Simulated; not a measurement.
This script for a ladder of methods at one geometry of AlBFHSe, SMILES F[B]1[AlH][Se]1 with the DFT code, driven from Python holds a mistake.

`methods_albfhse.py`:
```python
import logging
import sys

import dft as az

logging.basicConfig(stream=sys.stdout, format='[%(levelname)s] %(message)s')
log = logging.getLogger('run')
log.setLevel(logging.INFO)

BASIS_SET = 'def2-SVP'

GEOMETRY = '''
F    -1.34070   -0.79730    1.75780
B    -0.41810   -0.73610    0.67960
Al    0.73720    0.63270   -0.57450
Se    0.19880   -1.38470   -1.18810
H     0.87260    2.21190   -0.71620
'''


def main() -> None:
    mol = az.Crystal.molecule()
    for line in GEOMETRY.strip().splitlines():
        symbol, *xyz = line.split()
        mol = mol.atom(symbol, [float(v) for v in xyz])

    calculation = mol.calculation()
    calculation = calculation.basis(gaussian=BASIS_SET)
    calculation = calculation.spin('collinear', total=1)

    methods = ['mp2', 'ccsd', 'ccsd_t']
    reports = [calculation.correlation(m).run(threads=1, backend='cpu').report for m in methods]
    log.info(f'Hartree-Fock reference {reports[0]["reference_energy_ev"] / 27.211386246:.6f} Ha')
    best = reports[-1]['free_energy_ev'] - reports[-1]['reference_energy_ev']
    for method, each in zip(methods, reports):
        gained = each['free_energy_ev'] - each['reference_energy_ev']
        log.info(f'{method:8s} total {each["free_energy_ev"] / 27.211386246:.6f} Ha  correlation {gained:9.4f} eV  ({100 * gained / best:.1f} % of the last)')


if __name__ == '__main__':
    main()
```

```console
$ python methods_albfhse.py
Traceback (most recent call last):
  File "methods_albfhse.py", line 41, in <module>
    main()
    ~~~~^^
  File "methods_albfhse.py", line 32, in main
    reports = [calculation.correlation(m).run(threads=1, backend='cpu').report for m in methods]
               ~~~~~~~~~~~~~~~~~~~~~~~~~~~~~~^^^^^^^^^^^^^^^^^^^^^^^^^^
  ...
dft.GaussianBasisError: a molecule whose nuclei and cores have a total charge of 62 cannot have a net charge of 0 together with 1 unpaired electrons
$ echo $?
1
```
(Library frames cut from the traceback.)

What is wrong, and how is it mended?

The fault: the count of unpaired electrons doesn't fit the count of electrons. The correction:

```diff
--- before
+++ after
@@ -26,5 +26,3 @@
 
-    calculation = mol.calculation()
-    calculation = calculation.basis(gaussian=BASIS_SET)
-    calculation = calculation.spin('collinear', total=1)
+    calculation = mol.calculation().basis(gaussian=BASIS_SET)
```

After the fix:

```console
$ python methods_albfhse.py
[INFO] Hartree-Fock reference -2766.000621 Ha
[INFO] mp2      total -2766.554849 Ha  correlation  -15.0813 eV  (94.0 % of the last)
[INFO] ccsd     total -2766.572435 Ha  correlation  -15.5599 eV  (96.9 % of the last)
[INFO] ccsd_t   total -2766.590461 Ha  correlation  -16.0504 eV  (100.0 % of the last)
```

Reading the output:
- Total energies depend on the basis set; only differences at equal settings carry meaning.
- The geometry is a force-field or estimated start, not a minimum of this method, and the basis set is short of its limit. A lower total doesn't mark the better method: functionals have no common bound, and MP2 and coupled cluster aren't variational.
- Inner cores stay frozen; a filled d shell under the valence of the heavier atoms is correlated with it.
- It ran for 14 s on 1 thread of Arm Neoverse V2, on a shared host, peak memory 0.29 GiB.

(Lines on the test bed's own set-up are left out of the output.)
